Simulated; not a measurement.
**A two-dimensional sheet of AlPF₂ of the chair type: a line through a two-coordinate scan**

How does the energy of a two-dimensional sheet of AlPF₂ of the chair type (4 atoms in the cell) vary with lattice constant a of the sheet (both vectors scaled alike), at thickness: height of F3 above F4, all heights scaled alike = 3.860 Å?

Program: an electronic-structure code. Level of theory: DFT PBE+D3(BJ), scalar-relativistic, plane waves, PAW. These are calculated values, not measurements.

18 further runs of the same task are left out: 18 set aside as unsound or not needed.

## Step 1: The starting structure

The structure is trigonal, space group P3m1 (No. 156). The conventional cell has a = 3.774 Å, b = 3.774 Å, c = 32.000 Å, α = 90.00°, β = 90.00°, γ = 120.00°. Al (site symmetry 3m) is surrounded by 1 F at 1.59 Å and 3 P at 2.29 Å. P (site symmetry 3m) has 1 F at 1.56 Å as nearest neighbours. F (site symmetry 3m) is surrounded by 1 Al at 1.59 Å. F (site symmetry 3m) is surrounded by 1 P at 1.56 Å.

Coordinates:

```
CELL_PARAMETERS angstrom
3.77400 0.00000 0.00000
-1.88700 3.26838 0.00000
0.00000 0.00000 32.00000
ATOMIC_POSITIONS crystal
Al 0.33333 0.66667 0.51203
P 0.66667 0.33333 0.48979
F 0.33333 0.66667 0.56161
F 0.66667 0.33333 0.44098
```

This is the geometry of the first run shown, built on a cell relaxed beforehand with the same method.

## Step 2: Plan of the line

Atoms count from 1 in the order of the input.

The lattice constant and the thickness of a sheet are varied, nothing relaxed.

First coordinate, lattice constant a of the sheet (both vectors scaled alike): 7 values from 3.774 to 4.171 Å. Second coordinate, thickness: height of F3 above F4, all heights scaled alike: 7 values from 3.773 to 4.298 Å.

Nothing else is relaxed. Points are written as (first, second).

## Step 3: Point (3.774 Å, 3.860 Å)

The sheet is isolated along c: the input cuts the Coulomb interaction between periodic copies.

Input file input.yaml:

```yaml
crystal:
  lattice:
    - [3.774, 0.0, 0.0]
    - [-1.887, 3.2683798739, 0.0]
    - [0.0, 0.0, 32.0]
  atoms:
    - { symbol: Al, position: [0.3333333333, 0.6666666667, 0.5120328262] }
    - { symbol: P, position: [0.6666666667, 0.3333333333, 0.4897861548] }
    - { symbol: F, position: [0.3333333333, 0.6666666667, 0.5616080444] }
    - { symbol: F, position: [0.6666666667, 0.3333333333, 0.4409830444] }
  periodic: [true, true, false]
basis:
  ecutwfc: 420
kpoints:
  mp_grid: { grid: [9, 9, 1] }
hamiltonian:
  xc: pbe
  dispersion: d3bj
scf:
  occupations: { method: gaussian, width: 0.02 }
output:
  forces: true
  stress: true
  eigenvalues: true
```

Command:

```sh
$ dft run input.yaml --threads 1 --pin off --max-ram 3072MiB --backend cpu --events-out ev --progress --plain --runs-dir out
```

The program printed:

```text
Warning: RAYON_NUM_THREADS=1 ignored (pool sized by the plan → 1); use --threads N
Engine: dft, x86_64-unknown-linux-gnu
Pseudopotentials: kind: paw
Pseudopotential: Al, paw, valence charge 3, recommended cutoff 420 eV (normal), Al.paw
Pseudopotential: P, paw, valence charge 5, recommended cutoff 420 eV (normal), P.paw
Pseudopotential: F, paw, valence charge 7, recommended cutoff 420 eV (normal), F.paw
Functional definition: PBE
  parameter kappa = 0.804
  parameter beta = 0.06672455060314922
  exchange = pbe_x(kappa = kappa, mu = beta*pi^2/3)
  correlation = pbe_c(beta = beta)
Crystal: 4 atoms, lattice volume = 394.716 Å³
Basis set: ecut = 420 eV, 7763 PW (Γ), exchange–correlation on 54×54×432 points (8 copies of the dense FFT grid, shifted against one another)
Bands: 15, of which v1, the nominal top of the filled ones, is band 11 counted from 1 (10 counted from 0)
Symmetry: 6 space group operations
Space group: P3m1 (ITA 156), of the structure as read, at distance tolerance 7.3e-5 Å
k-points: 12 of 81 (time reversal used)
Non-local potential: Al, projectors of the file, l = 0: 2, l = 1: 2, l = 2: 1
Non-local potential: P, projectors of the file, l = 0: 2, l = 1: 2, l = 2: 2
Non-local potential: F, projectors of the file, l = 0: 2, l = 1: 2, l = 2: 1
PAW form: soft (Blöchl's): semilocal exchange-correlation on the pseudo side does not see the compensation charge
PAW one-centre angular grid: Al, 110 points (default); XC on 64 Gauss nodes
PAW one-centre angular grid: P, 110 points (default); XC on 64 Gauss nodes
PAW one-centre angular grid: F, 110 points (default); XC on 64 Gauss nodes
Initial density: superposition of atomic densities (neutral atoms: chi_scale 0, normalization atom), corrected by the library's trained network
Initial wavefunctions: pseudopotential atomic-orbital guess
Functional: x = pbe(κ = 0.804, μ = 0.2195149727645171), c = pbe(β = 0.06672455060314922)
SCF iter   1: F=—  HF=-2911.439977 eV  |F-HF|=—  |Δ(HF+E_count)|=         —  Δρ=2.83e-3  dr2=8.81e-2  ethr=1.77e-3  ⟨swp⟩=13.1  Hψ=1755  notcnv=0
preconditioner: auto → none  [insulator: Δε(μ)=0.906 eV  Ē_g=10.348 eV  σ=0.020 eV  W_gap=1.00  n_scr=16 (ndim 8)  ℏωp=7.9 eV  f_vac=0.806  D(μ)=0.00/eV (n_scr^D=0)  ε∞_Penn≈1.6]
SCF iter   2: F=—  HF=-2911.416773 eV  |F-HF|=—  |Δ(HF+E_count)|=   2.32e-2  Δρ=3.00e-3  dr2=2.53e-2  ethr=4.01e-4  ⟨swp⟩=4.2  Hψ=531  notcnv=0
SCF iter   3: F=—  HF=-2911.412196 eV  |F-HF|=—  |Δ(HF+E_count)|=   4.58e-3  Δρ=7.28e-4  dr2=4.16e-3  ethr=1.15e-4  ⟨swp⟩=3.8  Hψ=453  notcnv=0
SCF iter   4: F=—  HF=-2911.412620 eV  |F-HF|=—  |Δ(HF+E_count)|=   4.24e-4  Δρ=5.00e-4  dr2=1.56e-3  ethr=1.89e-5  ⟨swp⟩=4.0  Hψ=427  notcnv=0
SCF iter   5: F=—  HF=-2911.412725 eV  |F-HF|=—  |Δ(HF+E_count)|=   1.05e-4  Δρ=1.40e-4  dr2=8.50e-5  ethr=7.09e-6  ⟨swp⟩=3.2  Hψ=381  notcnv=0
SCF iter   6: F=—  HF=-2911.412552 eV  |F-HF|=—  |Δ(HF+E_count)|=   1.73e-4  Δρ=4.37e-5  dr2=6.22e-6  ethr=3.86e-7  ⟨swp⟩=3.8  Hψ=418  notcnv=0
SCF iter   7: F=—  HF=-2911.412591 eV  |F-HF|=—  |Δ(HF+E_count)|=   3.94e-5  Δρ=1.19e-5  dr2=3.07e-7  ethr=2.83e-8  ⟨swp⟩=3.1  Hψ=382  notcnv=0
SCF iter   8: F=-2911.412592 eV  HF=-2911.412592 eV  |F-HF|=3.26e-8  |Δ(HF+E_count)|=   1.30e-6  Δρ=2.46e-6  dr2=1.45e-8  ethr=4.55e-10  ⟨swp⟩=15.1  Hψ=1223  notcnv=0
SCF 1 converged in 8 iterations: F = -2911.412592 eV  dr2 = 1.45e-8
SCF converged after 8 iterations
Free energy (F): -2911.412592 eV
Harris-Foulkes:  -2911.412592 eV  (|F-HF|=3.26e-8)
Internal energy: -2911.412592 eV  (E = F + TS)
E sigma→0 (E₀):  -2911.412592 eV
Fermi energy:    -6.522506 eV
--- Per-component energies (eV) ---
  E_band       = -341.768945
  E_kinetic    = 514.521529
  E_local      = -23458.174559  (includes V_loc(G=0)·N_el)
  E_nonlocal   = 192.344551
  E_hartree    = 11424.954752
  E_xc         = -262.205394
  E_vxc        = -295.833910  (∫ρ·V_xc dr)
  E_paw        = -1439.006408  (= ΣΔE_a)
  E_vpaw       = -144.541525  (= ΣTr[D̂ρ^β])
  E_aug_tail   = 0.004146  (compensation charges beyond the density's cutoff)
  E_ewald      = 10116.557883
  E_disp       = -0.409093  (pairwise vdW)
  E_smearing   = -0.000000  (= −TS)
  E_closure    = 0.000000  (closes the sum)
  Σ components = -2911.412592   (vs F -2911.412592, Δ=0.00e0)
--- Forces (eV/Å), atoms counted from 1 ---
  atom   1  Al     0.00000000     0.00000000    -1.24994360
  atom   2  P      0.00000000     0.00000000     1.25576047
  atom   3  F      0.00000000     0.00000000     2.55447725
  atom   4  F     -0.00000000    -0.00000000    -2.55987334
  max |Σ_I F_I| component: 4.21e-4 eV/Å
--- 2D stress c σ (N/m, compression-positive) ---
        4.778834      -0.000000       0.000000
        0.000000       4.778834       0.000000
        0.000000       0.000000       0.000000
  P = ½ c Tr σ = 4.7788 N/m
--- Band table (eV; the first three rows and the last of 12) ---
  k-point 0: bands = ["-32.6437", "-29.5789", "-18.3018", "-14.2999", "-12.9518", "-12.9518", "-11.3976", "-10.3962", "-10.3962", "-7.0239", "-7.0239", "-6.0213", "-1.8964", "-1.7051", "-1.7051"]
  k-point 1: bands = ["-32.6403", "-29.5752", "-18.2208", "-14.2797", "-13.0151", "-12.9699", "-11.4145", "-10.4528", "-10.4159", "-7.6886", "-7.1663", "-5.6687", "-2.0818 (-2.0818°)", "-1.3679", "-1.2545"]
  k-point 2: bands = ["-32.6318", "-29.5659", "-17.9993", "-14.2218", "-13.1775", "-13.0156", "-11.4964", "-10.5799", "-10.4662", "-8.7709", "-7.4647", "-5.1201", "-2.6779", "-0.8037", "-0.0927"]
  k-point 11: bands = ["-32.6114", "-29.5436", "-17.3501", "-13.7840", "-13.4916", "-13.4043", "-11.9729", "-11.0230", "-10.4443", "-9.9868", "-9.2251", "-2.9483", "-0.8785", "-0.3449", "0.3036"]
  ° read free of the cell's end (the report's vacuum.weakly_bound_levels)
```

It took 8.4 s on 1 thread of Intel Xeon Platinum 8488C (Sapphire Rapids), shared host; peak memory 0.49 GiB.

Read from this run: gap on the mesh 1.00 eV; ionisation potential 8.07 eV (top face), 5.97 eV (bottom face); electron affinity 7.07 eV (top face), 4.97 eV (bottom face).

## Step 4: Grid point (3.906 Å, 3.860 Å)

input.yaml: that of step 3 with these lines changed.

```diff
@@ -2,4 +2,4 @@
   lattice:
-    - [3.774, 0.0, 0.0]
-    - [-1.887, 3.2683798739, 0.0]
+    - [3.906, 0.0, 0.0]
+    - [-1.953, 3.3826952272, 0.0]
     - [0.0, 0.0, 32.0]
```

Command:

```sh
$ dft run input.yaml --threads 1 --pin off --max-ram 3072MiB --backend cpu --events-out ev --progress --plain --runs-dir out
```

The program printed, shortened:

```text
Warning: RAYON_NUM_THREADS=1 ignored (pool sized by the plan → 1); use --threads N
[...]
[... 5 set-up lines as earlier in the session ...]
[...]
Crystal: 4 atoms, lattice volume = 422.810 Å³
Basis set: ecut = 420 eV, 8399 PW (Γ), exchange–correlation on 54×54×432 points (8 copies of the dense FFT grid, shifted against one another)
Bands: 15, of which v1, the nominal top of the filled ones, is band 11 counted from 1 (10 counted from 0)
[... 1 set-up line as earlier in the session ...]
Space group: P3m1 (ITA 156), of the structure as read, at distance tolerance 7.5e-5 Å
k-points: 12 of 81 (time reversal used)
[...]
SCF converged after 8 iterations
Free energy (F): -2911.580283 eV
[...]
E sigma→0 (E₀):  -2911.580283 eV
Fermi energy:    -6.382318 eV
[...]
--- Forces (eV/Å), atoms counted from 1 ---
  atom   1  Al    -0.00000000    -0.00000000    -1.78512005
  atom   2  P      0.00000000     0.00000000     1.77897612
  atom   3  F      0.00000000    -0.00000000     2.52771848
  atom   4  F     -0.00000000     0.00000000    -2.52115647
[...]
--- 2D stress c σ (N/m, compression-positive) ---
        1.537019       0.000000       0.000000
        0.000000       1.537019       0.000000
        0.000000       0.000000       0.000000
  P = ½ c Tr σ = 1.5370 N/m
--- Band table (eV; the first three rows and the last of 12) ---
  k-point 0: bands = ["-32.5142", "-29.5248", "-17.9320", "-14.0622", "-12.8722", "-12.8722", "-11.3589", "-10.3915", "-10.3915", "-6.9743", "-6.9743", "-5.7906", "-2.4177", "-1.7614", "-1.7614"]
[...]
  ° read free of the cell's end (the report's vacuum.weakly_bound_levels)
```

Run time: 7.3 s. Hardware: 1 thread of Intel Xeon Platinum 8488C (Sapphire Rapids), shared host; peak memory 0.5 GiB.

From the log: gap on the mesh 1.18 eV; ionisation potential 7.97 eV (top face), 5.98 eV (bottom face); electron affinity 6.78 eV (top face), 4.80 eV (bottom face).

## Step 5: The run at (3.973 Å, 3.860 Å)

input.yaml: that of step 4 with these lines changed.

```diff
@@ -2,4 +2,4 @@
   lattice:
-    - [3.906, 0.0, 0.0]
-    - [-1.953, 3.3826952272, 0.0]
+    - [3.973, 0.0, 0.0]
+    - [-1.9865, 3.4407189292, 0.0]
     - [0.0, 0.0, 32.0]
```

Command:

```sh
$ dft run input.yaml --threads 1 --pin off --max-ram 3072MiB --backend cpu --events-out ev --progress --plain --runs-dir out
```

The program printed, shortened:

```text
Warning: RAYON_NUM_THREADS=1 ignored (pool sized by the plan → 1); use --threads N
[...]
[... 5 set-up lines as earlier in the session ...]
[...]
Crystal: 4 atoms, lattice volume = 437.439 Å³
Basis set: ecut = 420 eV, 8615 PW (Γ), exchange–correlation on 54×54×432 points (8 copies of the dense FFT grid, shifted against one another)
Bands: 15, of which v1, the nominal top of the filled ones, is band 11 counted from 1 (10 counted from 0)
[... 1 set-up line as earlier in the session ...]
Space group: P3m1 (ITA 156), of the structure as read, at distance tolerance 7.6e-5 Å
k-points: 12 of 81 (time reversal used)
[...]
SCF converged after 8 iterations
Free energy (F): -2911.605384 eV
[...]
E sigma→0 (E₀):  -2911.605384 eV
Fermi energy:    -6.315363 eV
[...]
--- Forces (eV/Å), atoms counted from 1 ---
  atom   1  Al    -0.00000000    -0.00000000    -1.99112997
  atom   2  P      0.00000000     0.00000000     1.97677135
  atom   3  F      0.00000000    -0.00000000     2.51359966
  atom   4  F     -0.00000000     0.00000000    -2.49885085
[...]
--- 2D stress c σ (N/m, compression-positive) ---
        0.266289       0.000000       0.000000
        0.000000       0.266289       0.000000
        0.000000       0.000000       0.000000
  P = ½ c Tr σ = 0.2663 N/m
--- Band table (eV; the first three rows and the last of 12) ---
  k-point 0: bands = ["-32.4511", "-29.5030", "-17.7611", "-13.9419", "-12.8292", "-12.8292", "-11.3453", "-10.3897", "-10.3897", "-6.9390", "-6.9390", "-5.6919", "-2.6606", "-1.7843", "-1.7843"]
[...]
  ° read free of the cell's end (the report's vacuum.weakly_bound_levels)
```

Wall time 7.8 s (1 thread of Intel Xeon Platinum 8488C (Sapphire Rapids), shared host); peak memory 0.5 GiB.

From the log: gap on the mesh 1.25 eV; ionisation potential 7.90 eV (top face), 5.97 eV (bottom face); electron affinity 6.66 eV (top face), 4.73 eV (bottom face).

## Step 6: Point (4.039 Å, 3.860 Å)

input.yaml: that of step 5 with these lines changed.

```diff
@@ -2,4 +2,4 @@
   lattice:
-    - [3.973, 0.0, 0.0]
-    - [-1.9865, 3.4407189292, 0.0]
+    - [4.039, 0.0, 0.0]
+    - [-2.0195, 3.4978766059, 0.0]
     - [0.0, 0.0, 32.0]
```

Command:

```sh
$ dft run input.yaml --threads 1 --pin off --max-ram 3072MiB --backend cpu --events-out ev --progress --plain --runs-dir out
```

The program printed, shortened:

```text
Warning: RAYON_NUM_THREADS=1 ignored (pool sized by the plan → 1); use --threads N
[...]
[... 5 set-up lines as earlier in the session ...]
[...]
Crystal: 4 atoms, lattice volume = 452.094 Å³
Basis set: ecut = 420 eV, 8867 PW (Γ), exchange–correlation on 54×54×432 points (8 copies of the dense FFT grid, shifted against one another)
Bands: 15, of which v1, the nominal top of the filled ones, is band 11 counted from 1 (10 counted from 0)
[... 1 set-up line as earlier in the session ...]
Space group: P3m1 (ITA 156), of the structure as read, at distance tolerance 7.7e-5 Å
k-points: 12 of 81 (time reversal used)
[...]
SCF converged after 8 iterations
Free energy (F): -2911.597546 eV
[...]
E sigma→0 (E₀):  -2911.597546 eV
Fermi energy:    -6.254250 eV
[...]
--- Forces (eV/Å), atoms counted from 1 ---
  atom   1  Al    -0.00000000    -0.00000000    -2.15924141
  atom   2  P      0.00000000     0.00000000     2.13523239
  atom   3  F      0.00000000    -0.00000000     2.49968266
  atom   4  F     -0.00000000     0.00000000    -2.47525773
[...]
--- 2D stress c σ (N/m, compression-positive) ---
       -0.779871      -0.000000      -0.000000
        0.000000      -0.779871       0.000000
        0.000000       0.000000       0.000000
  P = ½ c Tr σ = -0.7799 N/m
--- Band table (eV; the first three rows and the last of 12) ---
  k-point 0: bands = ["-32.3912", "-29.4851", "-17.6036", "-13.8245", "-12.7860", "-12.7860", "-11.3356", "-10.3885", "-10.3885", "-6.8993", "-6.8993", "-5.6095", "-2.8791", "-1.8038", "-1.8038"]
[...]
  ° read free of the cell's end (the report's vacuum.weakly_bound_levels)
```

Wall time 8.4 s (1 thread of Intel Xeon Platinum 8488C (Sapphire Rapids), shared host); peak memory 0.5 GiB.

From the log: gap on the mesh 1.29 eV; ionisation potential 7.83 eV (top face), 5.96 eV (bottom face); electron affinity 6.54 eV (top face), 4.67 eV (bottom face).

## Step 7: The run at (4.105 Å, 3.860 Å)

input.yaml: that of step 6 with these lines changed.

```diff
@@ -2,4 +2,4 @@
   lattice:
-    - [4.039, 0.0, 0.0]
-    - [-2.0195, 3.4978766059, 0.0]
+    - [4.105, 0.0, 0.0]
+    - [-2.0525, 3.5550342825, 0.0]
     - [0.0, 0.0, 32.0]
```

Command:

```sh
$ dft run input.yaml --threads 1 --pin off --max-ram 3072MiB --backend cpu --events-out ev --progress --plain --runs-dir out
```

The program printed, shortened:

```text
Warning: RAYON_NUM_THREADS=1 ignored (pool sized by the plan → 1); use --threads N
[...]
[... 5 set-up lines as earlier in the session ...]
[...]
Crystal: 4 atoms, lattice volume = 466.989 Å³
Basis set: ecut = 420 eV, 9059 PW (Γ), exchange–correlation on 60×60×432 points (8 copies of the dense FFT grid, shifted against one another)
Bands: 15, of which v1, the nominal top of the filled ones, is band 11 counted from 1 (10 counted from 0)
[... 1 set-up line as earlier in the session ...]
Space group: P3m1 (ITA 156), of the structure as read, at distance tolerance 7.8e-5 Å
k-points: 12 of 81 (time reversal used)
[...]
SCF iter   8: F=-2911.561925 eV  HF=-2911.561925 eV  |F-HF|=2.55e-8  |Δ(HF+E_count)|=   3.48e-7  Δρ=1.78e-6  dr2=1.18e-8  ethr=4.55e-10  ⟨swp⟩=12.2  Hψ=1089  notcnv=0
[...]
SCF converged after 8 iterations
Free energy (F): -2911.561925 eV
[...]
E sigma→0 (E₀):  -2911.561925 eV
Fermi energy:    -6.199538 eV
[...]
--- Forces (eV/Å), atoms counted from 1 ---
  atom   1  Al    -0.00000000    -0.00000000    -2.29791886
  atom   2  P      0.00000000     0.00000000     2.26258746
  atom   3  F      0.00000000    -0.00000000     2.48585513
  atom   4  F     -0.00000000     0.00000000    -2.45014499
[...]
--- 2D stress c σ (N/m, compression-positive) ---
       -1.648419       0.000000       0.000000
        0.000000      -1.648419       0.000000
        0.000000       0.000000       0.000000
  P = ½ c Tr σ = -1.6484 N/m
--- Band table (eV; the first three rows and the last of 12) ---
  k-point 0: bands = ["-32.3333", "-29.4702", "-17.4564", "-13.7082", "-12.7423", "-12.7423", "-11.3291", "-10.3876", "-10.3876", "-6.8553", "-6.8553", "-5.5440", "-3.0730", "-1.8208", "-1.8208"]
[...]
```

Run time: 7.3 s. Hardware: 1 thread of Intel Xeon Platinum 8488C (Sapphire Rapids), shared host; peak memory 0.53 GiB.

This gives gap on the mesh 1.31 eV; ionisation potential 7.76 eV (top face), 5.95 eV (bottom face); electron affinity 6.45 eV (top face), 4.64 eV (bottom face).

## Step 8: Results

```
lattice constant a of the sheet (both vectors scaled alike) (Å)  step  energy (meV/atom)  slope (meV/atom per Å)  band gap on the k-mesh (eV)
                                                          3.774     3                 48                    −487                         1.00
                                                          3.840     –                 22                    −314                         1.10
                                                          3.906     4                  6                    −162                         1.18
                                                          3.973     5                  0                     −29                         1.25
                                                          4.039     6                2.0                      85                         1.29
                                                          4.105     7                 11                     183                         1.31
                                                          4.171     –                 26                     266                         1.31
```

Energies count from the lowest point of the line. Rows without a step come from runs not printed here or follow by symmetry. Slopes come from the forces (and the stress, where the cell changes), not from differences of energies.

**Reading.** Along the line the energy is lowest at 3.973 Å. A fit to energies and slopes at the lowest point and its two neighbours puts the minimum at 3.9888 Å, with a curvature of about 1800 meV/atom per Å². The highest point computed, at 3.774 Å, lies 48 meV/atom above the lowest. This is one cut through a surface in two coordinates; the map's lowest point lies off it.

These are semilocal Kohn-Sham gaps, which aren't the measured quantity. Such gaps usually fall short of the measured ones.
